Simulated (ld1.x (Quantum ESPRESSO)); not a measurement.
# Gadolinium: generating and testing a TM potential, part 2 of 2

Do these settings give a usable potential? It is generated, then checked for transferability, scattering, ghosts and hardness.

ld1.x (Quantum ESPRESSO) 7.5; PBE, scalar-relativistic. Earlier steps stand in the parts before.

**3. Transferability test**

Gd.test.in reads:

```
 &input
   title='Gd', zed=64., rel=1, dft='PBE', iswitch=2,
   config='[Xe] 4f7 5d1 6s2 6p0'
 /
 &test
   file_pseudo='Gd.UPF', nconf=8,
   configts(1)='4f7 5d1 6s2 6p0',
   configts(2)='4f7 5d1 6s1 6p0',
   configts(3)='4f7 5d1 6s0 6p0',
   configts(4)='4f7 5d0 6s0 6p0',
   configts(5)='4f6 5d1 6s2 6p0',
   configts(6)='4f6 5d2 6s2 6p0',
   configts(7)='4f7 5d1 6s1.5 6p0',
   configts(8)='4f7 5d2 6s0 6p0'
 /
```

On the command line:

```bash
ld1.x < Gd.test.in > Gd.test.out
```

Gd.test.out, the pseudopotential blocks, each with the warnings that came before it:

```text
     BEWARE! Errors in PS-KS equations
     ---------------------- Testing the pseudopotential ----------------------

     Gd
     scalar relativistic calculation

     atomic number is 64.00   valence charge is 10.00
     dft =PBE   lsd =0 sic =0 latt =0  beta=0.20 tr2=1.0E-14
     mesh =1263 r(mesh) = 101.10069 xmin = -7.00 dx = 0.01250

     n l     nl             e AE (Ry)        e PS (Ry)    De AE-PS (Ry)
     4 3     4F   1( 7.00)       -0.63921       -0.63921       -0.00000
     3 2     5D   1( 1.00)       -0.18615       -0.18615       -0.00000
     1 0     6S   1( 2.00)       -0.30324       -0.30324        0.00000
     2 1     6P   1( 0.00)       -0.09796       -0.09796        0.00000

     eps = 4.2E-15  iter =  6

     Etot =  -22542.247590 Ry,  -11271.123795 Ha, -306702.903008 eV
     Etotps =   -85.563252 Ry,     -42.781626 Ha,   -1164.147354 eV

     Ekin =     195.506834 Ry,      97.753417 Ha,    2660.005994 eV
     Encl =    -122.326348 Ry,     -61.163174 Ha,   -1664.334751 eV
     Ehrt =      65.545240 Ry,      32.772620 Ha,     891.788418 eV
     Ecxc =     -34.256929 Ry,     -17.128464 Ha,    -466.089263 eV
     (Ecc =     -16.550445 Ry,      -8.275222 Ha,    -225.180275 eV)
     Epseu=    -190.032050 Ry,     -95.016025 Ha,   -2585.517752 eV

     ---------------------- End of pseudopotential test ----------------------

     BEWARE! Errors in PS-KS equations
     Warning: n=4, l=3 expected 0 nodes, found 1
     ---------------------- Testing the pseudopotential ----------------------

     Gd
     scalar relativistic calculation

     atomic number is 64.00   valence charge is 10.00
     dft =PBE   lsd =0 sic =0 latt =0  beta=0.20 tr2=1.0E-14
     mesh =1263 r(mesh) = 101.10069 xmin = -7.00 dx = 0.01250

     n l     nl             e AE (Ry)        e PS (Ry)    De AE-PS (Ry)
     4 3     4F   1( 7.00)       -1.10470       -1.05391       -0.05079  !
     3 2     5D   1( 1.00)       -0.61762       -0.59890       -0.01872  !
     1 0     6S   1( 1.00)       -0.68174       -0.67554       -0.00620  !
     2 1     6P   1( 0.00)       -0.42135       -0.41637       -0.00498

     eps = 9.6E-15  iter = 17

     Etot =  -22541.759205 Ry,  -11270.879602 Ha, -306696.258189 eV
     Etotps =   -85.077549 Ry,     -42.538774 Ha,   -1157.539018 eV
     dEtot_ae =       0.488385 Ry
     dEtot_ps =       0.485704 Ry,   Delta E=       0.002681 Ry

     Ekin =     195.281456 Ry,      97.640728 Ha,    2656.939561 eV
     Encl =    -118.089416 Ry,     -59.044708 Ha,   -1606.688357 eV
     Ehrt =      61.588600 Ry,      30.794300 Ha,     837.955588 eV
     Ecxc =     -34.038295 Ry,     -17.019148 Ha,    -463.114601 eV
     (Ecc =     -16.550445 Ry,      -8.275222 Ha,    -225.180275 eV)
     Epseu=    -189.819893 Ry,     -94.909946 Ha,   -2582.631209 eV

     ---------------------- End of pseudopotential test ----------------------

     Warning: n=1, l=0 expected 0 nodes, found 1
     ---------------------- Testing the pseudopotential ----------------------

     Gd
     scalar relativistic calculation

     atomic number is 64.00   valence charge is 10.00
     dft =PBE   lsd =0 sic =0 latt =0  beta=0.20 tr2=1.0E-14
     mesh =1263 r(mesh) = 101.10069 xmin = -7.00 dx = 0.01250

     n l     nl             e AE (Ry)        e PS (Ry)    De AE-PS (Ry)
     4 3     4F   1( 7.00)       -1.65115       -1.65272        0.00158
     3 2     5D   1( 1.00)       -1.11556       -1.12196        0.00640  !
     1 0     6S   1( 0.00)       -1.10492       -1.10492        0.00000
     2 1     6P   1( 0.00)       -0.78877       -0.79671        0.00793  !

     eps = 9.2E-15  iter =  9

     Etot =  -22540.869868 Ry,  -11270.434934 Ha, -306684.158152 eV
     Etotps =   -84.180865 Ry,     -42.090432 Ha,   -1145.339012 eV
     dEtot_ae =       1.377721 Ry
     dEtot_ps =       1.382388 Ry,   Delta E=      -0.004666 Ry

     Ekin =     195.786257 Ry,      97.893129 Ha,    2663.807731 eV
     Encl =    -112.506737 Ry,     -56.253368 Ha,   -1530.732135 eV
     Ehrt =      56.586558 Ry,      28.293279 Ha,     769.899342 eV
     Ecxc =     -33.644436 Ry,     -16.822218 Ha,    -457.755866 eV
     (Ecc =     -16.550445 Ry,      -8.275222 Ha,    -225.180275 eV)
     Epseu=    -190.402507 Ry,     -95.201254 Ha,   -2590.558084 eV

     ---------------------- End of pseudopotential test ----------------------

     ---------------------- Testing the pseudopotential ----------------------

     Gd
     scalar relativistic calculation

     atomic number is 64.00   valence charge is 10.00
     dft =PBE   lsd =0 sic =0 latt =0  beta=0.20 tr2=1.0E-14
     mesh =1263 r(mesh) = 101.10069 xmin = -7.00 dx = 0.01250

     n l     nl             e AE (Ry)        e PS (Ry)    De AE-PS (Ry)
     4 3     4F   1( 7.00)       -2.47659       -2.54937        0.07278  !
     3 2     5D   1( 0.00)       -1.81445       -1.84264        0.02818  !
     1 0     6S   1( 0.00)       -1.65594       -2.05725        0.40131  !
     2 1     6P   1( 0.00)       -1.26012       -1.30078        0.04065  !

     eps = 4.4E-16  iter =  7

     Etot =  -22539.411998 Ry,  -11269.705999 Ha, -306664.322822 eV
     Etotps =   -82.705844 Ry,     -41.352922 Ha,   -1125.270330 eV
     dEtot_ae =       2.835591 Ry
     dEtot_ps =       2.857409 Ry,   Delta E=      -0.021817 Ry

     Ekin =     194.818155 Ry,      97.409078 Ha,    2650.636036 eV
     Encl =    -104.930893 Ry,     -52.465447 Ha,   -1427.657532 eV
     Ehrt =      49.908486 Ry,      24.954243 Ha,     679.039551 eV
     Ecxc =     -32.872536 Ry,     -16.436268 Ha,    -447.253640 eV
     (Ecc =     -16.550445 Ry,      -8.275222 Ha,    -225.180275 eV)
     Epseu=    -189.629056 Ry,     -94.814528 Ha,   -2580.034745 eV

     ---------------------- End of pseudopotential test ----------------------

     BEWARE! Errors in PS-KS equations
     Warning: n=2, l=1 expected 0 nodes, found 1
     Warning: n=3, l=2 expected 0 nodes, found 1
     ---------------------- Testing the pseudopotential ----------------------

     Gd
     scalar relativistic calculation

     atomic number is 64.00   valence charge is 10.00
     dft =PBE   lsd =0 sic =0 latt =0  beta=0.20 tr2=1.0E-14
     mesh =1263 r(mesh) = 101.10069 xmin = -7.00 dx = 0.01250

     n l     nl             e AE (Ry)        e PS (Ry)    De AE-PS (Ry)
     4 3     4F   1( 6.00)       -1.78522       -2.31476        0.52954  !
     3 2     5D   1( 1.00)       -0.83473       -1.12503        0.29030  !
     1 0     6S   1( 2.00)       -0.78890       -0.78890        0.00000
     2 1     6P   1( 0.00)       -0.48817       -0.48817        0.00000

     eps = 1.8E-24  iter =  6

     Etot =  -22541.054729 Ry,  -11270.527365 Ha, -306686.673314 eV
     Etotps =   -33.141867 Ry,     -16.570934 Ha,    -450.918074 eV
     dEtot_ae =       1.192861 Ry
     dEtot_ps =      52.421385 Ry,   Delta E=     -51.228525 Ry

     Ekin =     -16.591422 Ry,      -8.295711 Ha,    -225.737799 eV
     Encl =       0.000000 Ry,       0.000000 Ha,       0.000000 eV
     Ehrt =       0.000000 Ry,       0.000000 Ha,       0.000000 eV
     Ecxc =     -16.550445 Ry,      -8.275222 Ha,    -225.180275 eV
     (Ecc =     -16.550445 Ry,      -8.275222 Ha,    -225.180275 eV)

     ---------------------- End of pseudopotential test ----------------------

     BEWARE! Errors in PS-KS equations
     ---------------------- Testing the pseudopotential ----------------------

     Gd
     scalar relativistic calculation

     atomic number is 64.00   valence charge is 10.00
     dft =PBE   lsd =0 sic =0 latt =0  beta=0.20 tr2=1.0E-14
     mesh =1263 r(mesh) = 101.10069 xmin = -7.00 dx = 0.01250

     n l     nl             e AE (Ry)        e PS (Ry)    De AE-PS (Ry)
     4 3     4F   1( 6.00)       -1.12114       -2.08363        0.96248  !
     3 2     5D   1( 2.00)       -0.26276       -0.39081        0.12805  !
     1 0     6S   1( 2.00)       -0.32394       -0.32394        0.00000
     2 1     6P   1( 0.00)       -0.10117       -0.03035       -0.07082  !

     eps = 2.6E-17  iter = 25

     Etot =  -22541.592838 Ry,  -11270.796419 Ha, -306693.994656 eV
     Etotps =   -30.481725 Ry,     -15.240863 Ha,    -414.725000 eV
     dEtot_ae =       0.654752 Ry
     dEtot_ps =      55.081527 Ry,   Delta E=     -54.426775 Ry

     Ekin =     -13.931280 Ry,      -6.965640 Ha,    -189.544725 eV
     Encl =       0.000000 Ry,       0.000000 Ha,       0.000000 eV
     Ehrt =       0.000000 Ry,       0.000000 Ha,       0.000000 eV
     Ecxc =     -16.550445 Ry,      -8.275222 Ha,    -225.180275 eV
     (Ecc =     -16.550445 Ry,      -8.275222 Ha,    -225.180275 eV)

     ---------------------- End of pseudopotential test ----------------------

     BEWARE! Errors in PS-KS equations
     ---------------------- Testing the pseudopotential ----------------------

     Gd
     scalar relativistic calculation

     atomic number is 64.00   valence charge is 10.00
     dft =PBE   lsd =0 sic =0 latt =0  beta=0.20 tr2=1.0E-14
     mesh =1263 r(mesh) = 101.10069 xmin = -7.00 dx = 0.01250

     n l     nl             e AE (Ry)        e PS (Ry)    De AE-PS (Ry)
     4 3     4F   1( 7.00)       -0.86067       -0.84013       -0.02054  !
     3 2     5D   1( 1.00)       -0.39263       -0.38549       -0.00714  !
     1 0     6S   1( 1.50)       -0.48658       -0.48392       -0.00265
     2 1     6P   1( 0.00)       -0.25316       -0.25167       -0.00149

     eps = 6.7E-15  iter = 13

     Etot =  -22542.050750 Ry,  -11271.025375 Ha, -306700.224873 eV
     Etotps =   -85.366943 Ry,     -42.683472 Ha,   -1161.476432 eV
     dEtot_ae =       0.196839 Ry
     dEtot_ps =       0.196309 Ry,   Delta E=       0.000530 Ry

     Ekin =     195.416843 Ry,      97.708422 Ha,    2658.781598 eV
     Encl =    -120.269460 Ry,     -60.134730 Ha,   -1636.349370 eV
     Ehrt =      63.578967 Ry,      31.789484 Ha,     865.035917 eV
     Ecxc =     -34.144473 Ry,     -17.072237 Ha,    -464.559222 eV
     (Ecc =     -16.550445 Ry,      -8.275222 Ha,    -225.180275 eV)
     Epseu=    -189.948820 Ry,     -94.974410 Ha,   -2584.385355 eV

     ---------------------- End of pseudopotential test ----------------------

     ---------------------- Testing the pseudopotential ----------------------

     Gd
     scalar relativistic calculation

     atomic number is 64.00   valence charge is 10.00
     dft =PBE   lsd =0 sic =0 latt =0  beta=0.20 tr2=1.0E-14
     mesh =1263 r(mesh) = 101.10069 xmin = -7.00 dx = 0.01250

     n l     nl             e AE (Ry)        e PS (Ry)    De AE-PS (Ry)
     4 3     4F   1( 7.00)       -0.95589       -0.90771       -0.04818  !
     3 2     5D   1( 2.00)       -0.52145       -0.51475       -0.00670  !
     1 0     6S   1( 0.00)       -0.62003       -0.62245        0.00243
     2 1     6P   1( 0.00)       -0.37833       -0.38169        0.00336

     eps = 2.5E-15  iter = 10

     Etot =  -22541.677515 Ry,  -11270.838757 Ha, -306695.146746 eV
     Etotps =   -84.987194 Ry,     -42.493597 Ha,   -1156.309684 eV
     dEtot_ae =       0.570075 Ry
     dEtot_ps =       0.576058 Ry,   Delta E=      -0.005983 Ry

     Ekin =     196.330692 Ry,      98.165346 Ha,    2671.215149 eV
     Encl =    -119.053725 Ry,     -59.526862 Ha,   -1619.808441 eV
     Ehrt =      62.767484 Ry,      31.383742 Ha,     853.995129 eV
     Ecxc =     -34.240824 Ry,     -17.120412 Ha,    -465.870139 eV
     (Ecc =     -16.550445 Ry,      -8.275222 Ha,    -225.180275 eV)
     Epseu=    -190.790822 Ry,     -95.395411 Ha,   -2595.841381 eV

     ---------------------- End of pseudopotential test ----------------------
```

4 tests gave no usable energy difference (4f7 5d1 6s1 6p0; 4f6 5d1 6s2 6p0; 4f6 5d2 6s2 6p0; 4f7 5d1 6s1.5 6p0).

Energies count from the reference configuration 4f7 5d1 6s2 6p0; the error is all-electron less pseudo. A star marks tests that logged a warning.

```tsv
valence configuration	charge	ΔE all-electron (eV)	error AE − PS (meV)
4f7 5d1 6s0 6p0 *	+2	18.745	-63
4f7 5d0 6s0 6p0	+3	38.580	-297
4f7 5d2 6s0 6p0	+1	7.756	-81
```

**4. Scattering by logarithmic derivatives**

Taken from the files of the generation run. The phase is arctan(r·u′/u) with u = r·R, unwrapped, with energies in Ry. A pole is an energy at which the radial function vanishes at the test radius. The pseudo phase is shifted by a multiple of π to meet the all-electron one at the reference energy. Levels narrower than the energy grid can be missing from the poles. The last column is the largest difference on the grid between −1 and +1 Ry.

```tsv
channel	radius (bohr)	reference (Ry)	poles AE	poles PS	window around the reference with phases within 0.05 rad (Ry)	largest difference near zero (rad)
s	3.80	-0.30	0.63, 4.92	-0.15, 0.90	below -0.2	3.089
p	3.80	-0.10	-1.99, 1.44	1.06, 3.43	-1.9 to 0.3	0.064
d	3.80	-0.19	0.07, 2.98	0.08, 4.28	below 0.5	0.157
f	3.80	-0.64	-0.63, 1.99	-0.62, 3.41	below 0.0	0.867
```

Phases (rad) along the scan:

```
E (Ry)    s AE    s PS    d AE    d PS
 -3.00   1.402   1.400   1.416   1.417
 -2.52   1.382   1.379   1.401   1.402
 -2.04   1.352   1.348   1.380   1.383
 -1.56   1.302   1.296   1.349   1.353
 -1.08   1.196   1.184   1.293   1.300
 -0.60   0.786   0.756   1.126   1.139
 -0.12  -1.059  -3.928  -1.243  -1.240
  0.36  -1.488  -4.574  -1.750  -1.712
  0.84  -1.616  -4.702  -2.034  -1.878
  1.32  -1.710  -4.774  -3.378  -2.207
  1.80  -1.845  -4.838  -4.405  -3.495
  2.28  -2.286  -4.925  -4.600  -4.324
  2.76  -4.021  -5.118  -4.685  -4.528
  3.24  -4.474  -6.124  -4.743  -4.616
  3.72  -4.596  -7.451  -4.799  -4.668
  4.20  -4.656  -7.686  -4.877  -4.707
  4.68  -4.696  -7.776  -5.061  -4.739
```

**5. Cutoff and ghost test in a Bessel basis**

A separate test, outside the generator: the pseudo-atom's Hamiltonian at the reference potential is diagonalised in spherical Bessel functions j_l(qr) that vanish at 20 bohr, with q² up to the cutoff.

All-electron valence levels (Ry): 6s -0.3032, 5d -0.1862, 4f -0.6392, 6p -0.0980. The lowest levels of each channel (Ry) by cutoff; the last column sums, over occupied levels, occupation times the distance from the level at 400 Ry. A positive value at high cutoff is not a bound level.

```
cutoff (Ry)     s #1     d #1     f #1     p #1  Σ f·Δε (mRy)
          8  -0.3026  -0.1112   0.0959  -0.0976        5222.4
         18  -0.3032  -0.1858   0.0959  -0.0979        5146.7
         35  -0.3032  -0.1862   0.0959  -0.0979        5146.3
         55  -0.3032  -0.1862   0.0959  -0.0979        5146.2
         90  -0.3032  -0.1862   0.0959  -0.0979        5146.1
        140  -0.3032  -0.1862  -0.5421  -0.0979         679.8
        200  -0.3032  -0.1862  -0.6383  -0.0979           6.7
        230  -0.3032  -0.1862  -0.6388  -0.0979           3.2
        400  -0.3032  -0.1862  -0.6392  -0.0979           0.0
```

The sum stays within 10 mRy from 200 Ry and within 1 mRy only somewhere over 300 Ry. The sum leaves out empty levels, which can need more. Ghost test: no level below the all-electron spectrum of its channel (s, d, f, p tested).

**6. Outcome**

This closing draws on all 2 parts.

```
                                                quantity                                                                     value
               cutoffs for 10 and 1 mRy, occupied levels                                                    200 Ry and over 300 Ry
                                            bound ghosts  none below the valence levels; a pole at negative energy in s is suspect
                            largest test error (AE − PS)                          -297 meV, for 4f7 5d0 6s0 6p0 (4 tests unsolved)
largest phase difference near zero energy, channels read                                                                 3.089 rad
```

By total energies transferability is poor: the largest error is 297 meV on 38.6 eV, for 4f7 5d0 6s0 6p0. Of the tests 4 gave no usable energy difference, which is a warning in itself. It counts as very hard, with 200 Ry needed at the looser tolerance. The tighter tolerance needs over 300 Ry, and converged work needs a cutoff nearer that. The slowest occupied level is 4f: taken alone it needs 200 Ry to come within 1 mRy, against 18 Ry for 5d. The ghost test, which looks below the valence levels, finds nothing, but the pseudo curve has an extra pole at negative energy (s at -0.15 Ry): a spurious bound state among the atom's levels is likely, and the file can't be cleared. Of the channels read, s scatters worst near zero energy, by up to 3.09 rad. A step near π is an extra or missing state, not a misfit of shape. The pseudo curves have a pole with no partner nearby in the atom's: s at -0.15 Ry. All of this concerns the isolated atom, not yet a solid.

Time and hardware: the calculation behind this needed 2.4 s on one thread of Arm Neoverse V1. The machine was shared with other jobs.
